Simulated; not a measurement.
# Zn2H: a trial structure relaxed, part 3 of 4

Aim: relax Zn2H from this start, AlB2 type (P6/mmm, No. 191), and see where it ends.

DFT PBE, scalar-relativistic, plane waves, PAW.

## Step 4: Relaxing cell and atoms

input.yaml reads:

```yaml
crystal:
  lattice:
    - [4.3452533276, 0.0, 0.0]
    - [-2.1726266638, 3.7630997676, 0.0]
    - [0.0, 0.0, 2.5950358681]
  atoms:
    - { symbol: Zn, position: [0.3333333333, 0.6666666667, 0.5] }
    - { symbol: Zn, position: [0.6666666667, 0.3333333333, 0.5] }
    - { symbol: H, position: [0.0, 0.0, 0.0] }
basis:
  ecutwfc: 420
kpoints:
  mp_grid: { grid: [12, 12, 18] }
hamiltonian:
  xc: pbe
scf:
  occupations: { method: gaussian, width: 0.1 }
output:
  forces: true
  stress: true
  eigenvalues: true
relax:
  adjacent_minimum: "off"
  f_tol: 0.01
  max_steps: 80
  cell: { stress_tol: 0.05 }
```

On the command line:

```sh
dft run input.yaml --threads 1 --pin off --max-ram 2560MiB --backend cpu --events-out ev --progress --plain --runs-dir out
```

Log:

```text
Warning: RAYON_NUM_THREADS=1 ignored (pool sized by the plan → 1); use --threads N
Engine: dft, x86_64-unknown-linux-gnu
Pseudopotentials: kind: paw
Pseudopotential: Zn, paw, valence charge 12, recommended cutoff 420 eV (normal), Zn.paw
Pseudopotential: H, paw, valence charge 1, recommended cutoff 420 eV (normal), H.paw
Functional definition: PBE
  parameter kappa = 0.804
  parameter beta = 0.06672455060314922
  exchange = pbe_x(kappa = kappa, mu = beta*pi^2/3)
  correlation = pbe_c(beta = beta)
Crystal: 3 atoms, lattice volume = 42.433 Å³
Basis set: ecut = 420 eV, 855 PW (Γ), exchange–correlation on 60×60×36 points (8 copies of the dense FFT grid, shifted against one another)
Bands: 17, of which v1, the nominal top of the filled ones, is band 13 counted from 1 (12 counted from 0)
Symmetry: 24 space group operations
Space group: P6/mmm (ITA 191), of the structure as read, at distance tolerance 3.5e-5 Å
k-points: 190 of 2592
Non-local potential: Zn, projectors of the file, l = 0: 2, l = 1: 2, l = 2: 3, l = 3: 1
Non-local potential: H, projectors of the file, l = 0: 2, l = 1: 1
PAW form: soft (Blöchl's): semilocal exchange-correlation on the pseudo side does not see the compensation charge
PAW one-centre angular grid: Zn, 590 points (default); XC on 64 Gauss nodes
PAW one-centre angular grid: H, 110 points (default); XC on 64 Gauss nodes
Initial density: superposition of atomic densities (neutral atoms: chi_scale 0, normalization atom), corrected by the library's trained network
Initial wavefunctions: pseudopotential atomic-orbital guess
Functional: x = pbe(κ = 0.804, μ = 0.2195149727645171), c = pbe(β = 0.06672455060314922)
SCF iter   1: F=—  HF=-6651.762973 eV  |F-HF|=—  |Δ(HF+E_count)|=         —  Δρ=3.41e-3  dr2=3.99e-3  ethr=1.77e-3  ⟨swp⟩=5.4  Hψ=15520  notcnv=0
preconditioner: auto → none  [metal: Δε(μ)=0.010 eV  Ē_g=11.545 eV  σ=0.100 eV  W_gap=0.05  n_scr=8 (ndim 8)  ℏωp=28.5 eV  f_vac=0.000  D(μ)=1.26/eV (n_scr^D=6)  sad-step TF]
SCF iter   2: F=—  HF=-6651.762310 eV  |F-HF|=—  |Δ(HF+E_count)|=   6.63e-4  Δρ=1.80e-3  dr2=1.03e-3  ethr=1.60e-5  ⟨swp⟩=2.1  Hψ=6717  notcnv=0
SCF iter   3: F=—  HF=-6651.762005 eV  |F-HF|=—  |Δ(HF+E_count)|=   3.05e-4  Δρ=7.31e-4  dr2=1.77e-4  ethr=4.11e-6  ⟨swp⟩=2.0  Hψ=5147  notcnv=0  defer=4
SCF iter   4: F=—  HF=-6651.762049 eV  |F-HF|=—  |Δ(HF+E_count)|=   4.35e-5  Δρ=2.87e-4  dr2=2.48e-5  ethr=7.06e-7  ⟨swp⟩=2.0  Hψ=5480  notcnv=0  defer=4
SCF iter   5: F=—  HF=-6651.762046 eV  |F-HF|=—  |Δ(HF+E_count)|=   2.38e-6  Δρ=6.92e-5  dr2=1.17e-6  ethr=9.92e-8  ⟨swp⟩=2.5  Hψ=5489  notcnv=0  defer=4
SCF iter   6: F=—  HF=-6651.762046 eV  |F-HF|=—  |Δ(HF+E_count)|=   1.06e-7  Δρ=2.64e-5  dr2=1.62e-7  ethr=4.66e-9  ⟨swp⟩=2.8  Hψ=5521  notcnv=0  defer=4
SCF iter   7: F=-6651.762046 eV  HF=-6651.762046 eV  |F-HF|=1.00e-9  |Δ(HF+E_count)|=   3.15e-8  Δρ=1.60e-6  dr2=7.80e-10  ethr=4.00e-10  ⟨swp⟩=5.0  Hψ=11948  notcnv=0
SCF 1 converged in 7 iterations: F = -6651.762046 eV  dr2 = 7.80e-10
relax step   1: F+E_penalty+E_count = -6651.76204646 eV  Δ(F+E_penalty+E_count) = +0.000e0 eV  max|allowed force component| = 4.626e-17 eV/Å  Δτ_max = 0.0000 Å  P = -0.140 GPa  Ω = 42.433 Å³  (7 SCF iters, dr2 threshold 1.00e-7 eV, accepted)
Crystal: 3 atoms, lattice volume = 42.366 Å³
Initial density: handed on by an earlier stage of this run
Initial wavefunctions: those handed on with the density
iter 1 solved again at ethr=1.27e-8 eV; its pass at ethr=3.10e-3 eV (dr2=3.18e-6 eV) is discarded
SCF iter   1: F=—  HF=-6651.762146 eV  |F-HF|=—  |Δ(HF+E_count)|=         —  Δρ=1.26e-4  dr2=4.38e-6  ethr=1.27e-8  ⟨swp⟩=2.0  Hψ=18811  notcnv=0
preconditioner: auto → none  [metal: Δε(μ)=0.007 eV  Ē_g=11.524 eV  σ=0.100 eV  W_gap=0.04  n_scr=8 (ndim 8)  ℏωp=28.5 eV  f_vac=0.000  D(μ)=1.25/eV (n_scr^D=6)]
SCF iter   2: F=—  HF=-6651.762134 eV  |F-HF|=—  |Δ(HF+E_count)|=   1.22e-5  Δρ=4.91e-5  dr2=5.74e-7  ethr=1.27e-8  ⟨swp⟩=2.0  Hψ=5578  notcnv=0
SCF iter   3: F=—  HF=-6651.762134 eV  |F-HF|=—  |Δ(HF+E_count)|=   4.71e-7  Δρ=1.49e-5  dr2=7.94e-8  ethr=2.29e-9  ⟨swp⟩=2.0  Hψ=5562  notcnv=0
iter 4 did not close the SCF: its close was put off for the readings that it lacked (scf_convergence_deferred on its scf_iter line)
SCF iter   4: F=-6651.762134 eV  HF=-6651.762134 eV  |F-HF|=7.39e-10  |Δ(HF+E_count)|=   3.36e-8  Δρ=1.85e-6  dr2=8.84e-10  ethr=3.17e-10  ⟨swp⟩=2.5  Hψ=5012  notcnv=0
iter 5 did not close the SCF: its close was put off for the readings that it lacked (scf_convergence_deferred on its scf_iter line)
SCF iter   5: F=-6651.762134 eV  HF=-6651.762134 eV  |F-HF|=4.18e-11  |Δ(HF+E_count)|=   1.07e-9  Δρ=2.66e-7  dr2=1.81e-11  ethr=3.54e-12  ⟨swp⟩=2.0  Hψ=5587  notcnv=0
SCF iter   6: F=-6651.762134 eV  HF=-6651.762134 eV  |F-HF|=9.09e-13  |Δ(HF+E_count)|=  1.82e-11  Δρ=4.63e-8  dr2=9.76e-13  ethr=1.00e-12  ⟨swp⟩=1.2  Hψ=9126  notcnv=0
SCF 2 converged in 6 iterations: F = -6651.762134 eV  dr2 = 9.76e-13
relax step   2: F+E_penalty+E_count = -6651.76213352 eV  Δ(F+E_penalty+E_count) = -8.706e-5 eV  max|allowed force component| = 3.238e-17 eV/Å  Δτ_max = 0.0000 Å  P = -0.068 GPa  Ω = 42.366 Å³  energy of the carried Pulay correction = +4.312e-5 eV  (6 SCF iters, dr2 threshold 5.79e-8 eV, accepted)
Crystal: 3 atoms, lattice volume = 42.303 Å³
iter 1 solved again at ethr=1.14e-8 eV; its pass at ethr=3.10e-3 eV (dr2=2.84e-6 eV) is discarded
SCF iter   1: F=—  HF=-6651.762201 eV  |F-HF|=—  |Δ(HF+E_count)|=         —  Δρ=1.19e-4  dr2=3.94e-6  ethr=1.14e-8  ⟨swp⟩=2.0  Hψ=18816  notcnv=0
preconditioner: auto → none  [metal: Δε(μ)=0.007 eV  Ē_g=11.531 eV  σ=0.100 eV  W_gap=0.04  n_scr=8 (ndim 8)  ℏωp=28.5 eV  f_vac=0.000  D(μ)=1.25/eV (n_scr^D=6)]
SCF iter   2: F=—  HF=-6651.762189 eV  |F-HF|=—  |Δ(HF+E_count)|=   1.21e-5  Δρ=4.61e-5  dr2=5.08e-7  ethr=1.14e-8  ⟨swp⟩=2.0  Hψ=5579  notcnv=0
SCF iter   3: F=—  HF=-6651.762188 eV  |F-HF|=—  |Δ(HF+E_count)|=   4.20e-7  Δρ=1.44e-5  dr2=7.44e-8  ethr=2.03e-9  ⟨swp⟩=2.0  Hψ=5565  notcnv=0
iter 4 did not close the SCF: its close was put off for the readings that it lacked (scf_convergence_deferred on its scf_iter line)
SCF iter   4: F=-6651.762188 eV  HF=-6651.762188 eV  |F-HF|=5.58e-10  |Δ(HF+E_count)|=   3.18e-8  Δρ=1.78e-6  dr2=8.66e-10  ethr=2.98e-10  ⟨swp⟩=2.5  Hψ=4961  notcnv=0
iter 5 did not close the SCF: its close was put off for the readings that it lacked (scf_convergence_deferred on its scf_iter line)
SCF iter   5: F=-6651.762188 eV  HF=-6651.762188 eV  |F-HF|=4.82e-11  |Δ(HF+E_count)|=  9.20e-10  Δρ=2.82e-7  dr2=2.08e-11  ethr=3.46e-12  ⟨swp⟩=2.0  Hψ=5583  notcnv=0
SCF iter   6: F=-6651.762188 eV  HF=-6651.762188 eV  |F-HF|=0.00e0  |Δ(HF+E_count)|=  2.09e-11  Δρ=6.23e-8  dr2=1.65e-12  ethr=1.00e-12  ⟨swp⟩=1.8  Hψ=9474  notcnv=0
SCF 3 converged in 6 iterations: F = -6651.762188 eV  dr2 = 1.65e-12
relax step   3: F+E_penalty+E_count = -6651.76218819 eV  Δ(F+E_penalty+E_count) = -5.467e-5 eV  max|allowed force component| = 1.079e-16 eV/Å  Δτ_max = 0.0000 Å  P = +0.000 GPa  Ω = 42.303 Å³  energy of the carried Pulay correction = +8.420e-5 eV  (6 SCF iters, dr2 threshold 1.34e-8 eV, accepted)
iter 1 solved again at ethr=2.79e-11 eV; its pass at ethr=3.10e-3 eV (dr2=6.98e-9 eV) is discarded
SCF iter   1: F=—  HF=-6651.762200 eV  |F-HF|=—  |Δ(HF+E_count)|=         —  Δρ=4.19e-6  dr2=8.89e-9  ethr=2.79e-11  ⟨swp⟩=2.0  Hψ=18799  notcnv=0
preconditioner: auto → none  [metal: Δε(μ)=0.007 eV  Ē_g=11.533 eV  σ=0.100 eV  W_gap=0.04  n_scr=8 (ndim 8)  ℏωp=28.5 eV  f_vac=0.000  D(μ)=1.25/eV (n_scr^D=6)]
SCF iter   2: F=—  HF=-6651.762188 eV  |F-HF|=—  |Δ(HF+E_count)|=   1.12e-5  Δρ=1.50e-6  dr2=6.56e-10  ethr=2.79e-11  ⟨swp⟩=2.0  Hψ=5382  notcnv=0
SCF iter   3: F=—  HF=-6651.762188 eV  |F-HF|=—  |Δ(HF+E_count)|=  7.46e-11  Δρ=8.29e-7  dr2=1.89e-10  ethr=2.62e-12  ⟨swp⟩=2.0  Hψ=5430  notcnv=0
iter 4 did not close the SCF: its close was put off for the readings that it lacked (scf_convergence_deferred on its scf_iter line)
SCF iter   4: F=-6651.762188 eV  HF=-6651.762188 eV  |F-HF|=0.00e0  |Δ(HF+E_count)|=  5.28e-11  Δρ=3.41e-7  dr2=2.70e-11  ethr=1.00e-12  ⟨swp⟩=2.0  Hψ=5169  notcnv=0
iter 5 did not close the SCF: its close was put off for the readings that it lacked (scf_convergence_deferred on its scf_iter line)
SCF iter   5: F=-6651.762188 eV  HF=-6651.762188 eV  |F-HF|=1.82e-12  |Δ(HF+E_count)|=  5.46e-12  Δρ=6.25e-8  dr2=9.83e-13  ethr=1.00e-12  ⟨swp⟩=1.0  Hψ=3230  notcnv=0
iter 6 did not close the SCF: its close was put off for the readings that it lacked (scf_convergence_deferred on its scf_iter line)
SCF iter   6: F=-6651.762188 eV  HF=-6651.762188 eV  |F-HF|=3.64e-12  |Δ(HF+E_count)|=    0.00e0  Δρ=9.39e-9  dr2=3.68e-14  ethr=1.00e-12  ⟨swp⟩=1.0  Hψ=3230  notcnv=0
iter 7 did not close the SCF: its close was put off for the readings that it lacked (scf_convergence_deferred on its scf_iter line)
SCF iter   7: F=-6651.762188 eV  HF=-6651.762188 eV  |F-HF|=0.00e0  |Δ(HF+E_count)|=  1.82e-12  Δρ=2.38e-9  dr2=1.48e-15  ethr=1.00e-12  ⟨swp⟩=1.0  Hψ=3230  notcnv=0
SCF iter   8: F=-6651.762188 eV  HF=-6651.762188 eV  |F-HF|=9.09e-13  |Δ(HF+E_count)|=  1.82e-12  Δρ=2.50e-10  dr2=2.48e-17  ethr=1.00e-12  ⟨swp⟩=2.1  Hψ=9465  notcnv=0
SCF 4 converged in 8 iterations: F = -6651.762188 eV  dr2 = 2.48e-17
relax step   4: F+E_penalty+E_count = -6651.76218846 eV  Δ(F+E_penalty+E_count) = -2.751e-7 eV  max|allowed force component| = 1.850e-17 eV/Å  Δτ_max = 0.0000 Å  P = -0.000 GPa  Ω = 42.303 Å³  energy of the carried Pulay correction = +8.441e-5 eV  (8 SCF iters, accepted)
Crystal: 3 atoms, lattice volume = 42.299 Å³
iter 1 solved again at ethr=4.92e-9 eV; its pass at ethr=3.10e-3 eV (dr2=1.23e-6 eV) is discarded
SCF iter   1: F=—  HF=-6651.762204 eV  |F-HF|=—  |Δ(HF+E_count)|=         —  Δρ=5.59e-5  dr2=1.59e-6  ethr=4.92e-9  ⟨swp⟩=2.1  Hψ=18828  notcnv=0
preconditioner: auto → none  [metal: Δε(μ)=0.009 eV  Ē_g=11.533 eV  σ=0.100 eV  W_gap=0.05  n_scr=8 (ndim 8)  ℏωp=28.5 eV  f_vac=0.000  D(μ)=1.25/eV (n_scr^D=6)]
SCF iter   2: F=—  HF=-6651.762193 eV  |F-HF|=—  |Δ(HF+E_count)|=   1.14e-5  Δρ=2.30e-5  dr2=1.81e-7  ethr=4.92e-9  ⟨swp⟩=2.4  Hψ=5603  notcnv=0
SCF iter   3: F=—  HF=-6651.762193 eV  |F-HF|=—  |Δ(HF+E_count)|=   1.47e-8  Δρ=1.35e-5  dr2=4.85e-8  ethr=7.23e-10  ⟨swp⟩=2.0  Hψ=5472  notcnv=0
SCF iter   4: F=—  HF=-6651.762193 eV  |F-HF|=—  |Δ(HF+E_count)|=   1.91e-8  Δρ=4.21e-6  dr2=3.86e-9  ethr=1.94e-10  ⟨swp⟩=2.0  Hψ=5305  notcnv=0
SCF iter   5: F=—  HF=-6651.762193 eV  |F-HF|=—  |Δ(HF+E_count)|=   1.12e-9  Δρ=1.01e-6  dr2=2.48e-10  ethr=1.55e-11  ⟨swp⟩=2.5  Hψ=5631  notcnv=0
SCF iter   6: F=-6651.762193 eV  HF=-6651.762193 eV  |F-HF|=0.00e0  |Δ(HF+E_count)|=  7.46e-11  Δρ=1.31e-7  dr2=4.21e-12  ethr=1.00e-12  ⟨swp⟩=5.2  Hψ=13623  notcnv=0
SCF 5 converged in 6 iterations: F = -6651.762193 eV  dr2 = 4.21e-12
relax step   5: F+E_penalty+E_count = -6651.76219305 eV  Δ(F+E_penalty+E_count) = -4.590e-6 eV  max|allowed force component| = 1.850e-17 eV/Å  Δτ_max = 0.0000 Å  P = -0.004 GPa  Ω = 42.299 Å³  energy of the carried Pulay correction = +8.747e-5 eV  (6 SCF iters, accepted)
Crystal: 3 atoms, lattice volume = 42.288 Å³
iter 1 solved again at ethr=1.64e-8 eV; its pass at ethr=3.10e-3 eV (dr2=4.11e-6 eV) is discarded
SCF iter   1: F=—  HF=-6651.762219 eV  |F-HF|=—  |Δ(HF+E_count)|=         —  Δρ=1.04e-4  dr2=5.37e-6  ethr=1.64e-8  ⟨swp⟩=2.1  Hψ=18880  notcnv=0
preconditioner: auto → none  [metal: Δε(μ)=0.022 eV  Ē_g=11.528 eV  σ=0.100 eV  W_gap=0.12  n_scr=8 (ndim 8)  ℏωp=28.6 eV  f_vac=0.000  D(μ)=1.26/eV (n_scr^D=6)]
SCF iter   2: F=—  HF=-6651.762208 eV  |F-HF|=—  |Δ(HF+E_count)|=   1.12e-5  Δρ=4.40e-5  dr2=6.52e-7  ethr=1.64e-8  ⟨swp⟩=2.4  Hψ=5601  notcnv=0
SCF iter   3: F=—  HF=-6651.762207 eV  |F-HF|=—  |Δ(HF+E_count)|=   3.27e-7  Δρ=2.82e-5  dr2=2.14e-7  ethr=2.61e-9  ⟨swp⟩=2.0  Hψ=5521  notcnv=0
SCF iter   4: F=—  HF=-6651.762207 eV  |F-HF|=—  |Δ(HF+E_count)|=   8.66e-8  Δρ=7.56e-6  dr2=1.23e-8  ethr=8.54e-10  ⟨swp⟩=2.0  Hψ=5256  notcnv=0
SCF iter   5: F=—  HF=-6651.762207 eV  |F-HF|=—  |Δ(HF+E_count)|=   4.62e-9  Δρ=1.82e-6  dr2=8.01e-10  ethr=4.92e-11  ⟨swp⟩=2.6  Hψ=5388  notcnv=0
SCF iter   6: F=-6651.762207 eV  HF=-6651.762207 eV  |F-HF|=1.82e-12  |Δ(HF+E_count)|=  2.46e-10  Δρ=2.39e-7  dr2=1.35e-11  ethr=1.00e-12  ⟨swp⟩=4.5  Hψ=15384  notcnv=0
SCF 6 converged in 6 iterations: F = -6651.762207 eV  dr2 = 1.35e-11
relax step   6: F+E_penalty+E_count = -6651.76220714 eV  Δ(F+E_penalty+E_count) = -1.409e-5 eV  max|allowed force component| = 4.009e-17 eV/Å  Δτ_max = 0.0000 Å  P = -0.007 GPa  Ω = 42.288 Å³  energy of the carried Pulay correction = +9.491e-5 eV  (6 SCF iters, accepted)
Initial wavefunctions: pseudopotential atomic-orbital guess (no wavefunctions were taken with the density)
iter 1 solved again at ethr=1.07e-6 eV; its pass at ethr=3.10e-3 eV (dr2=2.67e-4 eV) is discarded
SCF iter   1: F=—  HF=-6651.762129 eV  |F-HF|=—  |Δ(HF+E_count)|=         —  Δρ=8.19e-6  dr2=8.43e-9  ethr=1.07e-6  ⟨swp⟩=2.3  Hψ=22362  notcnv=0
eigensolver tolerance schedule: the retry pair's looser diagonalisation over-reported the residual by 31683.94 of it (diagonalisation noise at an unbounded share of the residual, at the tolerance the schedule requests for it); recorded, not acted on — ethr = c·dr2/N_el stays at c = 1.0e-1
preconditioner: auto → none  [metal: Δε(μ)=0.022 eV  Ē_g=11.529 eV  σ=0.100 eV  W_gap=0.12  n_scr=8 (ndim 8)  ℏωp=28.6 eV  f_vac=0.000  D(μ)=1.26/eV (n_scr^D=6)]
SCF iter   2: F=—  HF=-6651.762118 eV  |F-HF|=—  |Δ(HF+E_count)|=   1.05e-5  Δρ=6.63e-6  dr2=7.68e-9  ethr=3.37e-11  ⟨swp⟩=3.2  Hψ=7315  notcnv=0
SCF iter   3: F=—  HF=-6651.762118 eV  |F-HF|=—  |Δ(HF+E_count)|=   4.99e-9  Δρ=2.96e-6  dr2=2.63e-9  ethr=3.07e-11  ⟨swp⟩=2.0  Hψ=5598  notcnv=0
SCF iter   4: F=—  HF=-6651.762118 eV  |F-HF|=—  |Δ(HF+E_count)|=   1.44e-9  Δρ=7.75e-7  dr2=9.01e-11  ethr=1.05e-11  ⟨swp⟩=2.0  Hψ=5543  notcnv=0
iter 5 did not close the SCF: its close was put off for the readings that it lacked (scf_convergence_deferred on its scf_iter line)
SCF iter   5: F=-6651.762118 eV  HF=-6651.762118 eV  |F-HF|=0.00e0  |Δ(HF+E_count)|=  5.82e-11  Δρ=1.31e-7  dr2=4.92e-12  ethr=1.00e-12  ⟨swp⟩=2.2  Hψ=5600  notcnv=0
SCF iter   6: F=-6651.762118 eV  HF=-6651.762118 eV  |F-HF|=3.64e-12  |Δ(HF+E_count)|=  3.64e-12  Δρ=6.61e-8  dr2=1.30e-12  ethr=1.00e-12  ⟨swp⟩=3.1  Hψ=12078  notcnv=0
SCF 7 converged in 6 iterations: F = -6651.762118 eV  dr2 = 1.30e-12
relax step   7: F+E_penalty+E_count = -6651.76211813 eV  Δ(F+E_penalty+E_count) = +8.901e-5 eV  max|allowed force component| = 4.318e-17 eV/Å  Δτ_max = 0.0000 Å  P = -0.007 GPa  Ω = 42.288 Å³  stress off target by 3.14e-2 GPa  SCF on the basis re-selected at this cell (its energy is not comparable with the rows above)  (6 SCF iters)
basis re-selected at this cell: Δ(F+E_penalty+E_count) = +8.901e-5 eV, ΔP = -0.000 GPa vs the last step (what re-selecting the basis moved, of the pressure what is left beyond the Pulay correction that the steps carried, after the strain that the cell walked since its last selection, with what the two solves' SCF thresholds leave and, on support functions, any second-order correction that the steps lacked; it is no measure of the basis error at this ecutwfc). This SCF's stress stands 3.14e-2 GPa from its target on what of the cell is left free (relax.cell.stress_tol is 5.00e-2 GPa) and its largest allowed force component is 4.32e-17 eV/Å (relax.f_tol is 1.00e-2 eV/Å): within both
SCF converged after 6 iterations
Free energy (F): -6651.762118 eV
Harris-Foulkes:  -6651.762118 eV  (|F-HF|=3.64e-12)
Internal energy: -6651.755795 eV  (E = F + TS)
E sigma→0 (E₀):  -6651.758957 eV
Entropy (-TS):   -0.006323 eV (-2.108 meV/atom)
Fermi energy:    6.876903 eV
--- Per-component energies (eV) ---
  E_band       = 13.041446
  E_kinetic    = 271.836375
  E_local      = -3649.435754  (includes V_loc(G=0)·N_el)
  E_nonlocal   = 1223.498419
  E_hartree    = 1532.671968
  E_xc         = -281.942600
  E_vxc        = -113.399987  (∫ρ·V_xc dr)
  E_paw        = -3650.446725  (= ΣΔE_a)
  E_vpaw       = -784.800095  (= ΣTr[D̂ρ^β])
  E_aug_tail   = -0.001384  (compensation charges beyond the density's cutoff)
  E_ewald      = -2097.936096
  E_smearing   = -0.006323  (= −TS)
  E_closure    = 0.000000  (closes the sum)
  Σ components = -6651.762118   (vs F -6651.762118, Δ=0.00e0)
--- Forces (eV/Å), atoms counted from 1 ---
  atom   1  Zn     0.00000000    -0.00000000     0.00000000
  atom   2  Zn     0.00000000     0.00000000    -0.00000000
  atom   3  H      0.00000000    -0.00000000     0.00000000
  max |Σ_I F_I| component: 9.25e-18 eV/Å
--- Stress (GPa, compression-positive) ---
        0.004536       0.000000       0.000000
        0.000000       0.004536       0.000000
        0.000000       0.000000      -0.031399
  P = ⅓ Tr σ = -0.0074 GPa (-0.074 kbar)
--- Band table (eV; the first three rows and the last of 190) ---
  k-point 0: bands = ["-2.0014", "-0.9380", "-0.6535", "-0.4270", "-0.4270", "-0.2177", "-0.2177", "-0.0189", "-0.0189", "0.2674", "0.2674", "6.9386", "8.5163", "8.5163", "9.1665", "11.4192", "11.4192"]
  k-point 1: bands = ["-1.9283", "-0.9189", "-0.6180", "-0.4264", "-0.4264", "-0.2145", "-0.2145", "-0.0385", "-0.0385", "0.2555", "0.2555", "6.9788", "8.6000", "8.6000", "9.2103", "11.4896", "11.4896"]
  k-point 2: bands = ["-1.7127", "-0.8601", "-0.5151", "-0.4257", "-0.4257", "-0.2052", "-0.2052", "-0.0928", "-0.0928", "0.2217", "0.2217", "7.0965", "8.8469", "8.8469", "9.3433", "11.7000", "11.7000"]
  k-point 189: bands = ["-0.8926", "-0.6734", "-0.4925", "-0.4925", "-0.4006", "-0.4006", "-0.0363", "0.3889", "0.3889", "0.4277", "6.3743", "7.2976", "7.2976", "7.5598", "7.5598", "8.8055", "17.8997"]
--- Relaxed structure (6 steps of the walk, 6 accepted, 1 SCFs on fresh bases) ---
  F+E_penalty+E_count = -6651.76211813 eV   max|allowed force component| = 4.318e-17 eV/Å   (the final SCF, on the basis selected at the relaxed cell)
  cell:  # Å, volume = 42.2882 Å³
    - [4.343379836699376, 2.5592708137617066e-33, -1.43958983274096e-33]
    - [-2.171689918349688, 3.761477276866766, -7.45315626194333e-33]
    - [-8.597398056348881e-34, -5.636072059162045e-33, 2.5884104843567166]
  atoms:
    - { symbol: Zn, position: [0.33333333333333326, 0.6666666666666665, 0.49999999999999994] }
    - { symbol: Zn, position: [0.6666666666666665, 0.33333333333333326, 0.49999999999999994] }
    - { symbol: H, position: [-7.834011183896807e-35, -4.833605135934276e-35, -3.2944368572595385e-83] }
```

Wall time 76 s (1 thread of Intel Xeon Platinum 8259CL at 2.50GHz (Skylake/Cascade Lake), shared host); peak memory 0.47 GiB.

Relaxation path:

| step | E - E(step 1) (eV/cell) | largest force component (eV/Å) | pressure (GPa) | volume (Å³) |
| --- | --- | --- | --- | --- |
| 1 | 0.0000 | 0.0000 | -0.14 | 42.43 |
| 2 | -0.0001 | 0.0000 | -0.07 | 42.37 |
| 3 | -0.0001 | 0.0000 | 0.00 | 42.30 |
| 4 | -0.0001 | 0.0000 | 0.00 | 42.30 |
| 5 | -0.0001 | 0.0000 | 0.00 | 42.30 |
| 6 | -0.0002 | 0.0000 | -0.01 | 42.29 |
| 7 | -0.0001 | 0.0000 | -0.01 | 42.29 |

Step 1 is the start. Step 7 repeats the geometry before it on a plane-wave basis chosen anew for that cell, so its energy need not be comparable with the rows above.

|  | before | after | change |
| --- | --- | --- | --- |
| a (Å) | 4.345 | 4.343 | 0.0 % |
| b (Å) | 4.345 | 4.343 | 0.0 % |
| c (Å) | 2.595 | 2.588 | -0.3 % |
| volume (Å³/atom) | 14.14 | 14.10 | -0.3 % |
| shortest distance (Å) | 2.509 | 2.508 | 0.0 % |
| space group (0.01 Å) | P6/mmm | P6/mmm | same |

The run keeps the 24 symmetry operations of the start, so it could not have lowered the symmetry.

## Step 5: Stability test: the unmoved cell on a coarse mesh

input.yaml reads:

```yaml
crystal:
  lattice:
    - [4.3433798367, 0.0, 0.0]
    - [-2.1716899183, 3.7614772769, 0.0]
    - [0.0, 0.0, 5.1768209687]
  atoms:
    - { symbol: Zn, position: [0.3333333333, 0.6666666667, 0.25] }
    - { symbol: Zn, position: [0.3333333333, 0.6666666667, 0.75] }
    - { symbol: Zn, position: [0.6666666667, 0.3333333333, 0.25] }
    - { symbol: Zn, position: [0.6666666667, 0.3333333333, 0.75] }
    - { symbol: H, position: [0.0, 0.0, 0.5] }
    - { symbol: H, position: [0.0, 0.0, 0.0] }
basis:
  ecutwfc: 420
kpoints:
  mp_grid: { grid: [6, 6, 6] }
hamiltonian:
  xc: pbe
scf:
  occupations: { method: gaussian, width: 0.1 }
output:
  forces: true
  stress: true
  eigenvalues: true
```

On the command line:

```sh
dft run input.yaml --threads 1 --pin off --max-ram 2560MiB --backend cpu --events-out ev --progress --plain --runs-dir out
```

Log (excerpt; [...] marks lines left out):

```text
[...]
SCF converged after 7 iterations
Free energy (F): -13303.483570 eV
[...]
E sigma→0 (E₀):  -13303.478029 eV
Entropy (-TS):   -0.011082 eV (-1.847 meV/atom)
Fermi energy:    6.886950 eV
[...]
--- Forces (eV/Å), atoms counted from 1 ---
  atom   1  Zn     0.00000000    -0.00000000     0.00000000
  atom   2  Zn     0.00000000    -0.00000000     0.00000000
  atom   3  Zn     0.00000000     0.00000000     0.00000000
  atom   4  Zn    -0.00000000     0.00000000     0.00000000
  atom   5  H     -0.00000000     0.00000000    -0.00000000
  atom   6  H     -0.00000000    -0.00000000    -0.00000000
[...]
--- Stress (GPa, compression-positive) ---
       -0.281627       0.000000       0.000000
       -0.000000      -0.281627       0.000000
        0.000000       0.000000       0.985942
  P = ⅓ Tr σ = 0.1409 GPa (1.409 kbar)
--- Band table (eV; the first three rows and the last of 28) ---
[...]
```

Wall time 4.4 s (1 thread of Intel Xeon Platinum 8259CL at 2.50GHz (Skylake/Cascade Lake), shared host); peak memory 0.41 GiB.

The cell is 2 times the relaxed one, so that distortions of longer period can show.

(Continued in part 4 of 4.)
